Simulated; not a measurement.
Run this with the DFT code, driven from Python and show what comes out.

Script `energy.py`:
```python
'''Electronic structure of the CH5ClNSb molecule.'''

import sys

import dft as az


def main() -> None:
    geometry_ang = [
        ('N', (-0.2834, 1.7813, 0.3909)),
        ('Sb', (1.0326, 0.3149, 0.8646)),
        ('C', (-0.2101, -1.1958, -0.1053)),
        ('Cl', (0.838, -2.6868, -0.2495)),
        ('H', (-0.536, 1.7313, -0.6586)),
        ('H', (-1.2176, 1.6215, 0.8857)),
        ('H', (1.9864, 0.5916, -0.6047)),
        ('H', (-1.0419, -1.372, 0.517)),
        ('H', (-0.4795, -0.8323, -1.0571)),
    ]
    mol = az.Crystal.molecule()
    for symbol, xyz in geometry_ang:
        mol = mol.atom(symbol, xyz)

    calculation = (
        mol.calculation()
        .basis(gaussian='def2-SVP')
        .functional('b3lyp', dispersion='d3bj')
    )
    print(calculation.to_yaml())
    try:
        report = calculation.run(threads=1).report
    except az.DftError as error:
        sys.exit(f'{type(error).__name__}: {error}')

    print(f'E = {report["free_energy_ev"]:.6f} eV = {report["free_energy_ev"] / 27.211386246:.7f} Ha')
    print('converged:', report['converged'], ' doubts:', report['published_state_doubts'] or 'none')


if __name__ == '__main__':
    main()
```

`python energy.py` gives:
```text
crystal:
  periodic: [false, false, false]
  atoms:
    - { symbol: "N", position_ang: [-0.2834, 1.7813, 0.3909] }
    - { symbol: Sb, position_ang: [1.0326, 0.3149, 0.8646] }
    - { symbol: C, position_ang: [-0.2101, -1.1958, -0.1053] }
    - { symbol: Cl, position_ang: [0.838, -2.6868, -0.2495] }
    - { symbol: H, position_ang: [-0.536, 1.7313, -0.6586] }
    - { symbol: H, position_ang: [-1.2176, 1.6215, 0.8857] }
    - { symbol: H, position_ang: [1.9864, 0.5916, -0.6047] }
    - { symbol: H, position_ang: [-1.0419, -1.372, 0.517] }
    - { symbol: H, position_ang: [-0.4795, -0.8323, -1.0571] }
basis:
  gaussian:
    orbitals: def2-SVP
hamiltonian:
  xc: b3lyp
  dispersion: d3bj

E = -21664.912829 eV = -796.1708614 Ha
converged: True  doubts: none
```

What to keep in mind:
- Total energies depend on the basis set; only differences at equal settings carry meaning.
- The geometry is a force-field or estimated start, not a minimum of this method, and the basis set is short of its limit.
- def2 sets replace the cores of elements past krypton by effective core potentials.
- b3lyp holds the VWN-RPA fit, as in Gaussian; the form of ORCA and Turbomole is b3lyp5.
- Timing: 2.4 s on 1 thread of Intel(R) Xeon(R) 6975P-C (Granite Rapids), on a shared host, peak memory 0.27 GiB.

(Lines on the test bed's own set-up are left out of the output.)
